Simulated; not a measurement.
# Ba: a trial structure relaxed

Where does Ba go from the start given, samarium (9R) type (R-3m, No. 166)?

Method: DFT PBEsol, scalar-relativistic, plane waves, PAW.

## Step 1: Starting point

The structure is trigonal, space group R-3m (No. 166). Conventional cell: a = 4.766 Å, b = 4.766 Å, c = 34.551 Å, α = 90.00°, β = 90.00°, γ = 120.00°.

Coordinates:

```
Ba
1.0
     2.38304    1.37585   11.51708
    -2.38304    1.37585   11.51708
     0.00000   -2.75170   11.51708
Ba
3
Direct
  0.00000 0.00000 0.00000
  0.22222 0.22222 0.22222
  0.77778 0.77778 0.77778
```

## Step 2: A first look at the start

Input file input.yaml:

```yaml
crystal:
  lattice:
    - [2.3830393463, 1.375848408, 11.5170796307]
    - [-2.3830393463, 1.375848408, 11.5170796307]
    - [0.0, -2.7516968162, 11.5170796307]
  atoms:
    - { symbol: Ba, position: [0.0, 0.0, 0.0] }
    - { symbol: Ba, position: [0.22222, 0.22222, 0.22222] }
    - { symbol: Ba, position: [0.77778, 0.77778, 0.77778] }
basis:
  ecutwfc: 420
kpoints:
  mp_grid: { grid: [6, 6, 6] }
hamiltonian:
  xc: pbesol
scf:
  occupations: { method: gaussian, width: 0.1 }
  lower_state_search: "off"
output:
  forces: true
  stress: true
  eigenvalues: true
```

Standard output, cut to the lines that bear on the results:

```text
[...]
SCF converged after 6 iterations
Free energy (F): -17587.479942 eV
[...]
E sigma→0 (E₀):  -17587.462394 eV
Entropy (-TS):   -0.035096 eV (-11.699 meV/atom)
Fermi energy:    4.554458 eV
[...]
--- Forces (eV/Å), atoms counted from 1 ---
  atom   1  Ba    -0.00000000     0.00000000    -0.00000000
  atom   2  Ba    -0.00000000     0.00000000    -0.00531745
  atom   3  Ba    -0.00000000    -0.00000000     0.00531745
[...]
--- Stress (GPa, compression-positive) ---
       -1.598184       0.000000       0.000000
        0.000000      -1.598184      -0.000000
        0.000000      -0.000000      -1.403562
  P = ⅓ Tr σ = -1.5333 GPa (-15.333 kbar)
--- Band table (eV; the first three rows and the last of 32) ---
  k-point 0: bands = ["-24.6879", "-24.6748", "-24.6730", "-9.8829", "-9.8828", "-9.7197", "-9.7197", "-9.7163", "-9.7163", "-9.6898", "-9.6898", "-9.6861", "1.8408", "3.1457", "3.1494", "5.2113", "5.2269", "5.9990", "5.9990"]
[...]
```

Run time: 3.1 s. Hardware: 1 thread of an x86-64 CPU, shared host; peak memory 0.58 GiB.

Read-out: pressure -1.5 GPa, largest force 0.01 eV/Å, gap on this mesh none (metal). By this gap the next run takes a mesh of 12×12×12.

## Step 3: Full relaxation

input.yaml: that of step 2 with these lines changed.

```diff
@@ -12,3 +12,3 @@
 kpoints:
-  mp_grid: { grid: [6, 6, 6] }
+  mp_grid: { grid: [12, 12, 12] }
 hamiltonian:
@@ -17,3 +17,2 @@
   occupations: { method: gaussian, width: 0.1 }
-  lower_state_search: "off"
 output:
@@ -22 +21,6 @@
   eigenvalues: true
+relax:
+  adjacent_minimum: "off"
+  f_tol: 0.01
+  max_steps: 80
+  cell: { stress_tol: 0.05 }
```

Standard output:

```text
Warning: RAYON_NUM_THREADS=1 ignored (pool sized by the plan → 1); use --threads N
basis.fft_grid_basis auto: the FFT boxes are laid along the combinations [[1, 0, -1], [0, 1, -1], [0, 0, 1]] of the cell's own vectors, 4.766, 4.766 and 11.841 Å long. The dense box has 32×32×80 points. Along the cell's own vectors, as sized, it would have 80×80×80, 6.25 times as many. Of the 12 symmetry operations that the crystal satisfies within crystal.symmetry.tolerance (time reversal apart; of a slab, those that keep its plane) the dense box along the cell's own vectors carries 12, and the one as laid loses 8 of those. basis.fft_grid_basis: typed keeps the cell's own vectors: state it where this run's energies or levels are differenced outside the engine with another run's, or held beside a run that keeps those vectors.
Engine: dft, x86_64-unknown-linux-gnu
Pseudopotentials: kind: paw
Pseudopotential: Ba, paw, valence charge 10, recommended cutoff 420 eV (normal), Ba.paw
Functional definition: PBEsol
  exchange = pbesol_x
  correlation = pbesol_c
Crystal: 3 atoms, lattice volume = 226.566 Å³
Basis set: ecut = 420 eV, 4407 PW (Γ), FFT grids on a1−a3, a2−a3, a3, exchange–correlation on 64×64×160 points (8 copies of the dense FFT grid, shifted against one another)
Bands: 19, of which v1, the nominal top of the filled ones, is band 15 counted from 1 (14 counted from 0)
Symmetry: 12 space group operations
Space group: R-3m (ITA 166), of the structure as read, at distance tolerance 6.1e-5 Å
k-points: 189 of 1728
Non-local potential: Ba, projectors of the file, l = 0: 3, l = 1: 2, l = 2: 2, l = 3: 2
PAW form: soft (Blöchl's): semilocal exchange-correlation on the pseudo side does not see the compensation charge
PAW frozen core: Ba, regenerated for the run's functional, and the local potential with it (the file was generated under x = pbe(κ = 0.804, μ = 0.2195149727645171), c = pbe(β = 0.06672455060314922))
PAW one-centre angular grid: Ba, 194 points (default); XC on 64 Gauss nodes
Initial density: superposition of atomic densities (neutral atoms: chi_scale 0, normalization atom), corrected by the library's trained network
Initial wavefunctions: pseudopotential atomic-orbital guess
Functional: x = pbesol(κ = 0.804, μ = 0.12345679012345678), c = pbesol(β = 0.046)
SCF iter   1: F=—  HF=-17587.497546 eV  |F-HF|=—  |Δ(HF+E_count)|=         —  Δρ=1.71e-3  dr2=9.12e-3  ethr=1.77e-3  ⟨swp⟩=6.4  Hψ=20026  notcnv=0
preconditioner: auto → Kerker (q_TF=auto, 1.948 Å⁻¹)  [metal: Δε(μ)=0.004 eV  Ē_g=1.375 eV  σ=0.100 eV  W_gap=0.02  n_scr=30 (ndim 8)  ℏωp=6.0 eV  f_vac=0.000  D(μ)=5.47/eV (n_scr^D=36)]
SCF iter   2: F=—  HF=-17587.497349 eV  |F-HF|=—  |Δ(HF+E_count)|=   1.97e-4  Δρ=1.07e-3  dr2=4.51e-3  ethr=3.04e-5  ⟨swp⟩=2.5  Hψ=7739  notcnv=0
SCF iter   3: F=—  HF=-17587.496787 eV  |F-HF|=—  |Δ(HF+E_count)|=   5.61e-4  Δρ=2.54e-4  dr2=2.15e-4  ethr=1.50e-5  ⟨swp⟩=1.4  Hψ=3682  notcnv=0
SCF iter   4: F=—  HF=-17587.496771 eV  |F-HF|=—  |Δ(HF+E_count)|=   1.66e-5  Δρ=4.99e-5  dr2=7.63e-6  ethr=7.18e-7  ⟨swp⟩=2.7  Hψ=5715  notcnv=0
SCF iter   5: F=—  HF=-17587.496816 eV  |F-HF|=—  |Δ(HF+E_count)|=   4.56e-5  Δρ=1.85e-5  dr2=6.55e-7  ethr=2.54e-8  ⟨swp⟩=2.3  Hψ=6364  notcnv=0
SCF iter   6: F=-17587.496816 eV  HF=-17587.496816 eV  |F-HF|=8.15e-9  |Δ(HF+E_count)|=   8.98e-8  Δρ=2.63e-6  dr2=2.19e-8  ethr=3.33e-10  ⟨swp⟩=8.0  Hψ=20946  notcnv=0
SCF 1 converged in 6 iterations: F = -17587.496816 eV  dr2 = 2.19e-8
relax step   1: F+E_penalty+E_count = -17587.49681631 eV  Δ(F+E_penalty+E_count) = +0.000e0 eV  max|allowed force component| = 3.929e-3 eV/Å  Δτ_max = 0.0000 Å  P = -1.557 GPa  Ω = 226.566 Å³  (6 SCF iters, dr2 threshold 1.00e-7 eV, accepted)
Crystal: 3 atoms, lattice volume = 214.415 Å³
Basis set: ecut = 420 eV, 4195 PW (Γ), FFT grids on a1−a3, a2−a3, a3, exchange–correlation on 64×64×160 points (8 copies of the dense FFT grid, shifted against one another)
Initial density: handed on by an earlier stage of this run
Initial wavefunctions: those handed on with the density
iter 1 solved again at ethr=2.53e-6 eV; its pass at ethr=3.10e-3 eV (dr2=7.58e-4 eV) is discarded
SCF iter   1: F=—  HF=-17587.607034 eV  |F-HF|=—  |Δ(HF+E_count)|=         —  Δρ=5.73e-4  dr2=6.80e-4  ethr=2.53e-6  ⟨swp⟩=2.8  Hψ=27024  notcnv=0
preconditioner: auto → Kerker (q_TF=auto, 1.966 Å⁻¹)  [metal: Δε(μ)=0.001 eV  Ē_g=1.389 eV  σ=0.100 eV  W_gap=0.01  n_scr=30 (ndim 8)  ℏωp=6.2 eV  f_vac=0.000  D(μ)=5.41/eV (n_scr^D=36)]
SCF iter   2: F=—  HF=-17587.607126 eV  |F-HF|=—  |Δ(HF+E_count)|=   9.11e-5  Δρ=3.47e-4  dr2=2.60e-4  ethr=2.27e-6  ⟨swp⟩=1.0  Hψ=3591  notcnv=0
SCF iter   3: F=—  HF=-17587.607260 eV  |F-HF|=—  |Δ(HF+E_count)|=   1.34e-4  Δρ=4.56e-5  dr2=8.73e-6  ethr=8.66e-7  ⟨swp⟩=3.0  Hψ=6605  notcnv=0
SCF iter   4: F=—  HF=-17587.607261 eV  |F-HF|=—  |Δ(HF+E_count)|=   8.98e-7  Δρ=1.23e-5  dr2=4.68e-7  ethr=2.91e-8  ⟨swp⟩=2.2  Hψ=5927  notcnv=0
SCF iter   5: F=-17587.607261 eV  HF=-17587.607261 eV  |F-HF|=1.35e-8  |Δ(HF+E_count)|=   2.47e-8  Δρ=2.84e-6  dr2=3.95e-8  ethr=1.00e-9  ⟨swp⟩=6.6  Hψ=19147  notcnv=0
SCF 2 converged in 5 iterations: F = -17587.607261 eV  dr2 = 3.95e-8
relax step   2: F+E_penalty+E_count = -17587.60726060 eV  Δ(F+E_penalty+E_count) = -1.104e-1 eV  max|allowed force component| = 5.867e-3 eV/Å  Δτ_max = 0.0010 Å  P = -1.323 GPa  Ω = 214.415 Å³  energy of the carried Pulay correction = +5.964e-5 eV  (5 SCF iters, dr2 threshold 3.00e-7 eV, accepted)
Crystal: 3 atoms, lattice volume = 186.489 Å³
Basis set: ecut = 420 eV, 3661 PW (Γ), FFT grids on a1−a3, a2−a3, a3, exchange–correlation on 64×64×160 points (8 copies of the dense FFT grid, shifted against one another)
iter 1 solved again at ethr=3.06e-5 eV; its pass at ethr=3.10e-3 eV (dr2=9.18e-3 eV) is discarded
SCF iter   1: F=—  HF=-17587.773579 eV  |F-HF|=—  |Δ(HF+E_count)|=         —  Δρ=1.74e-3  dr2=9.27e-3  ethr=3.06e-5  ⟨swp⟩=1.7  Hψ=26497  notcnv=0
preconditioner: auto → Kerker (q_TF=auto, 2.012 Å⁻¹)  [metal: Δε(μ)=0.009 eV  Ē_g=1.445 eV  σ=0.100 eV  W_gap=0.05  n_scr=30 (ndim 8)  ℏωp=6.7 eV  f_vac=0.000  D(μ)=5.00/eV (n_scr^D=36)]
SCF iter   2: F=—  HF=-17587.773435 eV  |F-HF|=—  |Δ(HF+E_count)|=   1.44e-4  Δρ=1.03e-3  dr2=2.99e-3  ethr=3.06e-5  ⟨swp⟩=1.0  Hψ=3591  notcnv=0
SCF iter   3: F=—  HF=-17587.773551 eV  |F-HF|=—  |Δ(HF+E_count)|=   1.16e-4  Δρ=1.17e-4  dr2=5.27e-5  ethr=9.97e-6  ⟨swp⟩=3.0  Hψ=6621  notcnv=0
SCF iter   4: F=—  HF=-17587.773602 eV  |F-HF|=—  |Δ(HF+E_count)|=   5.09e-5  Δρ=4.62e-5  dr2=1.00e-5  ethr=1.76e-7  ⟨swp⟩=2.9  Hψ=6477  notcnv=0
SCF iter   5: F=—  HF=-17587.773602 eV  |F-HF|=—  |Δ(HF+E_count)|=   1.95e-7  Δρ=9.58e-6  dr2=3.84e-7  ethr=3.34e-8  ⟨swp⟩=2.6  Hψ=5384  notcnv=0
SCF iter   6: F=-17587.773602 eV  HF=-17587.773602 eV  |F-HF|=1.38e-8  |Δ(HF+E_count)|=   2.28e-8  Δρ=2.15e-6  dr2=2.76e-8  ethr=1.00e-9  ⟨swp⟩=6.3  Hψ=18857  notcnv=0
SCF 3 converged in 6 iterations: F = -17587.773602 eV  dr2 = 2.76e-8
relax step   3: F+E_penalty+E_count = -17587.77360164 eV  Δ(F+E_penalty+E_count) = -1.663e-1 eV  max|allowed force component| = 1.854e-3 eV/Å  Δτ_max = 0.0103 Å  P = -0.492 GPa  Ω = 186.489 Å³  energy of the carried Pulay correction = +2.101e-4 eV  (6 SCF iters, dr2 threshold 3.00e-7 eV, accepted)
Crystal: 3 atoms, lattice volume = 173.225 Å³
Basis set: ecut = 420 eV, 3407 PW (Γ), FFT grids on a1−a3, a2−a3, a3, exchange–correlation on 64×64×160 points (8 copies of the dense FFT grid, shifted against one another)
iter 1 solved again at ethr=7.71e-6 eV; its pass at ethr=3.10e-3 eV (dr2=2.31e-3 eV) is discarded
SCF iter   1: F=—  HF=-17587.791439 eV  |F-HF|=—  |Δ(HF+E_count)|=         —  Δρ=1.13e-3  dr2=2.57e-3  ethr=7.71e-6  ⟨swp⟩=2.1  Hψ=26184  notcnv=0
preconditioner: auto → Kerker (q_TF=auto, 2.037 Å⁻¹)  [metal: Δε(μ)=0.006 eV  Ē_g=1.470 eV  σ=0.100 eV  W_gap=0.04  n_scr=30 (ndim 8)  ℏωp=6.9 eV  f_vac=0.000  D(μ)=4.94/eV (n_scr^D=36)]
SCF iter   2: F=—  HF=-17587.791141 eV  |F-HF|=—  |Δ(HF+E_count)|=   2.99e-4  Δρ=6.59e-4  dr2=8.95e-4  ethr=7.71e-6  ⟨swp⟩=1.0  Hψ=3591  notcnv=0
SCF iter   3: F=—  HF=-17587.791010 eV  |F-HF|=—  |Δ(HF+E_count)|=   1.31e-4  Δρ=7.41e-5  dr2=7.02e-6  ethr=2.98e-6  ⟨swp⟩=2.4  Hψ=5986  notcnv=0
SCF iter   4: F=—  HF=-17587.791052 eV  |F-HF|=—  |Δ(HF+E_count)|=   4.27e-5  Δρ=2.32e-5  dr2=1.53e-6  ethr=2.34e-8  ⟨swp⟩=2.0  Hψ=6557  notcnv=0
SCF iter   5: F=-17587.791052 eV  HF=-17587.791052 eV  |F-HF|=1.60e-8  |Δ(HF+E_count)|=   3.13e-7  Δρ=4.50e-6  dr2=7.94e-8  ethr=1.00e-9  ⟨swp⟩=4.5  Hψ=19298  notcnv=0
SCF 4 converged in 5 iterations: F = -17587.791052 eV  dr2 = 7.94e-8
relax step   4: F+E_penalty+E_count = -17587.79105213 eV  Δ(F+E_penalty+E_count) = -1.745e-2 eV  max|allowed force component| = 1.099e-2 eV/Å  Δτ_max = 0.0040 Å  P = +0.091 GPa  Ω = 173.225 Å³  energy of the carried Pulay correction = +2.889e-4 eV  (5 SCF iters, dr2 threshold 3.00e-7 eV, accepted)
Crystal: 3 atoms, lattice volume = 175.093 Å³
Basis set: ecut = 420 eV, 3467 PW (Γ), FFT grids on a1−a3, a2−a3, a3, exchange–correlation on 64×64×160 points (8 copies of the dense FFT grid, shifted against one another)
iter 1 solved again at ethr=2.43e-5 eV; its pass at ethr=3.10e-3 eV (dr2=7.29e-3 eV) is discarded
SCF iter   1: F=—  HF=-17587.792149 eV  |F-HF|=—  |Δ(HF+E_count)|=         —  Δρ=5.04e-4  dr2=8.35e-3  ethr=2.43e-5  ⟨swp⟩=3.0  Hψ=23572  notcnv=0
preconditioner: auto → Kerker (q_TF=auto, 2.033 Å⁻¹)  [metal: Δε(μ)=0.005 eV  Ē_g=1.463 eV  σ=0.100 eV  W_gap=0.03  n_scr=30 (ndim 8)  ℏωp=6.9 eV  f_vac=0.000  D(μ)=4.96/eV (n_scr^D=36)]
SCF iter   2: F=—  HF=-17587.791693 eV  |F-HF|=—  |Δ(HF+E_count)|=   4.56e-4  Δρ=2.56e-4  dr2=1.80e-3  ethr=2.43e-5  ⟨swp⟩=1.0  Hψ=3592  notcnv=0
SCF iter   3: F=—  HF=-17587.791549 eV  |F-HF|=—  |Δ(HF+E_count)|=   1.44e-4  Δρ=4.56e-5  dr2=1.63e-5  ethr=6.01e-6  ⟨swp⟩=1.3  Hψ=3675  notcnv=0
SCF iter   4: F=—  HF=-17587.791587 eV  |F-HF|=—  |Δ(HF+E_count)|=   3.75e-5  Δρ=8.54e-6  dr2=6.32e-7  ethr=5.44e-8  ⟨swp⟩=2.1  Hψ=4330  notcnv=0
SCF iter   5: F=-17587.791587 eV  HF=-17587.791587 eV  |F-HF|=2.86e-9  |Δ(HF+E_count)|=   1.92e-8  Δρ=2.59e-6  dr2=2.35e-8  ethr=1.26e-10  ⟨swp⟩=7.2  Hψ=21005  notcnv=0
SCF 5 converged in 5 iterations: F = -17587.791587 eV  dr2 = 2.35e-8
relax step   5: F+E_penalty+E_count = -17587.79158675 eV  Δ(F+E_penalty+E_count) = -5.346e-4 eV  max|allowed force component| = 1.842e-2 eV/Å  Δτ_max = 0.0150 Å  P = -0.002 GPa  Ω = 175.093 Å³  energy of the carried Pulay correction = +2.775e-4 eV  (5 SCF iters, dr2 threshold 3.79e-8 eV, accepted)
Crystal: 3 atoms, lattice volume = 175.071 Å³
Basis set: ecut = 420 eV, 3479 PW (Γ), FFT grids on a1−a3, a2−a3, a3, exchange–correlation on 64×64×160 points (8 copies of the dense FFT grid, shifted against one another)
iter 1 solved again at ethr=8.97e-6 eV; its pass at ethr=3.10e-3 eV (dr2=2.69e-3 eV) is discarded
SCF iter   1: F=—  HF=-17587.791933 eV  |F-HF|=—  |Δ(HF+E_count)|=         —  Δρ=2.82e-4  dr2=2.84e-3  ethr=8.97e-6  ⟨swp⟩=2.0  Hψ=20090  notcnv=0
preconditioner: auto → Kerker (q_TF=auto, 2.033 Å⁻¹)  [metal: Δε(μ)=0.002 eV  Ē_g=1.463 eV  σ=0.100 eV  W_gap=0.01  n_scr=30 (ndim 8)  ℏωp=6.9 eV  f_vac=0.000  D(μ)=4.92/eV (n_scr^D=36)]
SCF iter   2: F=—  HF=-17587.791790 eV  |F-HF|=—  |Δ(HF+E_count)|=   1.43e-4  Δρ=1.49e-4  dr2=6.70e-4  ethr=8.97e-6  ⟨swp⟩=1.0  Hψ=3591  notcnv=0
SCF iter   3: F=—  HF=-17587.791739 eV  |F-HF|=—  |Δ(HF+E_count)|=   5.14e-5  Δρ=2.59e-5  dr2=4.47e-6  ethr=2.23e-6  ⟨swp⟩=1.5  Hψ=3737  notcnv=0
SCF iter   4: F=—  HF=-17587.791778 eV  |F-HF|=—  |Δ(HF+E_count)|=   3.94e-5  Δρ=5.76e-6  dr2=1.01e-7  ethr=1.49e-8  ⟨swp⟩=3.0  Hψ=6256  notcnv=0
SCF iter   5: F=-17587.791778 eV  HF=-17587.791778 eV  |F-HF|=4.05e-9  |Δ(HF+E_count)|=   9.20e-9  Δρ=1.68e-6  dr2=1.31e-8  ethr=7.07e-11  ⟨swp⟩=6.6  Hψ=18525  notcnv=0
SCF 6 converged in 5 iterations: F = -17587.791778 eV  dr2 = 1.31e-8
relax step   6: F+E_penalty+E_count = -17587.79177813 eV  Δ(F+E_penalty+E_count) = -1.914e-4 eV  max|allowed force component| = 6.702e-4 eV/Å  Δτ_max = 0.0092 Å  P = -0.001 GPa  Ω = 175.071 Å³  energy of the carried Pulay correction = +2.777e-4 eV  (5 SCF iters, dr2 threshold 2.12e-8 eV, accepted)
Basis set: ecut = 420 eV, 3479 PW (Γ), FFT grids on a1−a3, a2−a3, a3, exchange–correlation on 60×60×150 points (8 copies of the dense FFT grid, shifted against one another)
Initial wavefunctions: pseudopotential atomic-orbital guess (no wavefunctions were taken with the density)
iter 1 solved again at ethr=2.41e-8 eV; its pass at ethr=3.10e-3 eV (dr2=7.23e-6 eV) is discarded
SCF iter   1: F=—  HF=-17587.791472 eV  |F-HF|=—  |Δ(HF+E_count)|=         —  Δρ=3.83e-5  dr2=2.40e-7  ethr=2.41e-8  ⟨swp⟩=4.3  Hψ=32791  notcnv=0
preconditioner: auto → Kerker (q_TF=auto, 2.033 Å⁻¹)  [metal: Δε(μ)=0.001 eV  Ē_g=1.463 eV  σ=0.100 eV  W_gap=0.01  n_scr=30 (ndim 8)  ℏωp=6.9 eV  f_vac=0.000  D(μ)=4.93/eV (n_scr^D=36)]
SCF iter   2: F=—  HF=-17587.791571 eV  |F-HF|=—  |Δ(HF+E_count)|=   9.89e-5  Δρ=1.99e-5  dr2=6.75e-8  ethr=8.01e-10  ⟨swp⟩=2.5  Hψ=6486  notcnv=0
SCF iter   3: F=—  HF=-17587.791571 eV  |F-HF|=—  |Δ(HF+E_count)|=   3.03e-7  Δρ=5.07e-7  dr2=6.58e-10  ethr=2.25e-10  ⟨swp⟩=2.0  Hψ=6445  notcnv=0
SCF iter   4: F=—  HF=-17587.791571 eV  |F-HF|=—  |Δ(HF+E_count)|=  6.18e-11  Δρ=1.59e-7  dr2=8.93e-11  ethr=2.19e-12  ⟨swp⟩=2.3  Hψ=6211  notcnv=0
SCF iter   5: F=-17587.791571 eV  HF=-17587.791571 eV  |F-HF|=3.64e-12  |Δ(HF+E_count)|=  3.64e-12  Δρ=3.40e-8  dr2=1.96e-12  ethr=1.00e-12  ⟨swp⟩=6.0  Hψ=16661  notcnv=0
SCF 7 converged in 5 iterations: F = -17587.791571 eV  dr2 = 1.96e-12
relax step   7: F+E_penalty+E_count = -17587.79157087 eV  Δ(F+E_penalty+E_count) = +2.073e-4 eV  max|allowed force component| = 6.317e-4 eV/Å  Δτ_max = 0.0000 Å  P = -0.001 GPa  Ω = 175.071 Å³  stress off target by 1.51e-3 GPa  SCF on the basis re-selected at this cell (its energy is not comparable with the rows above)  (5 SCF iters)
basis re-selected at this cell: Δ(F+E_penalty+E_count) = +2.073e-4 eV, ΔP = -0.000 GPa vs the last step (what re-selecting the basis moved, of the pressure what is left beyond the Pulay correction that the steps carried, after the strain that the cell walked since its last selection, with what the two solves' SCF thresholds leave and, on support functions, any second-order correction that the steps lacked; it is no measure of the basis error at this ecutwfc). The dense FFT grid was sized anew with the basis: this SCF ran on 30×30×75 points, the steps before it on 32×32×80, so part of this shift can come from that change (see relax.cell in the input reference). This SCF's stress stands 1.51e-3 GPa from its target on what of the cell is left free (relax.cell.stress_tol is 5.00e-2 GPa) and its largest allowed force component is 6.32e-4 eV/Å (relax.f_tol is 1.00e-2 eV/Å): within both
SCF converged after 5 iterations
Free energy (F): -17587.791571 eV
Harris-Foulkes:  -17587.791571 eV  (|F-HF|=3.64e-12)
Internal energy: -17587.766930 eV  (E = F + TS)
E sigma→0 (E₀):  -17587.779251 eV
Entropy (-TS):   -0.024641 eV (-8.214 meV/atom)
Fermi energy:    6.351121 eV
--- Per-component energies (eV) ---
  E_band       = -235.982273
  E_kinetic    = 500.745429
  E_local      = -1077.193841  (includes V_loc(G=0)·N_el)
  E_nonlocal   = 175.729357
  E_hartree    = 338.253153
  E_xc         = -495.895945
  E_vxc        = -400.749811  (∫ρ·V_xc dr)
  E_paw        = -15421.579223  (= ΣΔE_a)
  E_vpaw       = -111.019710  (= ΣTr[D̂ρ^β])
  E_aug_tail   = -0.000006  (compensation charges beyond the density's cutoff)
  E_ewald      = -1608.280154
  E_core_change = 0.454299  (= ΣΔE_core)
  E_smearing   = -0.024641  (= −TS)
  E_closure    = 0.000000  (closes the sum)
  Σ components = -17587.791571   (vs F -17587.791571, Δ=0.00e0)
--- Forces (eV/Å), atoms counted from 1 ---
  atom   1  Ba     0.00000000     0.00000000    -0.00000000
  atom   2  Ba    -0.00000000    -0.00000000     0.00063167
  atom   3  Ba     0.00000000     0.00000000    -0.00063167
  max |Σ_I F_I| component: 1.08e-19 eV/Å
--- Stress (GPa, compression-positive) ---
       -0.001507       0.000000      -0.000000
        0.000000      -0.001507      -0.000000
       -0.000000      -0.000000      -0.000067
  P = ⅓ Tr σ = -0.0010 GPa (-0.010 kbar)
--- Band table (eV; the first three rows and the last of 189) ---
  k-point 0: bands = ["-22.3905", "-22.3513", "-22.3429", "-7.7296", "-7.7238", "-7.3347", "-7.3347", "-7.3286", "-7.3286", "-7.2718", "-7.2718", "-7.2690", "3.5152", "5.0158", "5.0204", "7.2708", "7.3340", "8.0797", "8.0797"]
  k-point 1: bands = ["-22.3872", "-22.3494", "-22.3407", "-7.7349", "-7.7077", "-7.3664", "-7.3515", "-7.3439", "-7.3364", "-7.3059", "-7.2765", "-7.2738", "3.6374", "5.0861", "5.1751", "7.1528", "7.2334", "7.9097", "7.9393"]
  k-point 2: bands = ["-22.3778", "-22.3442", "-22.3348", "-7.7305", "-7.6908", "-7.4474", "-7.4107", "-7.3940", "-7.3677", "-7.3583", "-7.2898", "-7.2880", "3.9809", "5.3214", "5.5261", "6.8990", "6.9942", "7.5260", "7.6674"]
  k-point 188: bands = ["-22.3793", "-22.3731", "-22.3323", "-7.8666", "-7.4363", "-7.4211", "-7.3511", "-7.3511", "-7.2968", "-7.2968", "-7.2872", "-7.2872", "4.0269", "4.0274", "5.3359", "7.6330", "7.6765", "7.6948", "8.0745"]
--- Relaxed structure (6 steps of the walk, 6 accepted, 1 SCFs on fresh bases) ---
  F+E_penalty+E_count = -17587.79157087 eV   max|allowed force component| = 6.317e-4 eV/Å   (the final SCF, on the basis selected at the relaxed cell)
  cell:  # Å, volume = 175.0706 Å³
    - [2.178012244652165, 1.2574759557173938, 10.653736229314095]
    - [-2.178012244652165, 1.2574759557173938, 10.653736229314095]
    - [-2.834741065971185e-33, -2.514951911527291, 10.653736229303178]
  atoms:
    - { symbol: Ba, position: [-1.5689772743740006e-20, -1.5689772743739374e-20, -1.5689772744698478e-20] }
    - { symbol: Ba, position: [0.22184018557008955, 0.22184018557008955, 0.22184018557008958] }
    - { symbol: Ba, position: [0.7781598144299106, 0.7781598144299106, 0.7781598144299104] }
```

Wall time 2 min (1 thread of an x86-64 CPU, shared host); peak memory 1.1 GiB.

Relaxation path:

| step | energy from step 1 (eV/cell) | largest force component (eV/Å) | pressure (GPa) | volume (Å³) |
| --- | --- | --- | --- | --- |
| 1 | 0.0000 | 0.0039 | -1.56 | 226.57 |
| 2 | -0.1104 | 0.0059 | -1.32 | 214.42 |
| 3 | -0.2768 | 0.0019 | -0.49 | 186.49 |
| 4 | -0.2942 | 0.0110 | 0.09 | 173.22 |
| 5 | -0.2948 | 0.0184 | 0.00 | 175.09 |
| 6 | -0.2950 | 0.0007 | 0.00 | 175.07 |
| 7 | -0.2948 | 0.0006 | 0.00 | 175.07 |

Step 1 is the start. Step 7 repeats the geometry before it on a plane-wave basis chosen anew for that cell, so its energy need not be comparable with the rows above.

Lengths and angles in the start's conventional setting:

|  | before | after | change |
| --- | --- | --- | --- |
| a (Å) | 4.766 | 4.356 | -8.6 % |
| b (Å) | 4.766 | 4.356 | -8.6 % |
| c (Å) | 34.551 | 31.961 | -7.5 % |
| volume (Å³/atom) | 75.52 | 58.36 | -22.7 % |
| shortest distance (Å) | 4.723 | 4.332 | -8.3 % |
| space group (0.01 Å) | R-3m | R-3m | same |

The run keeps the 12 symmetry operations of the start, so it could not have lowered the symmetry.

[end of part 1 of 2]
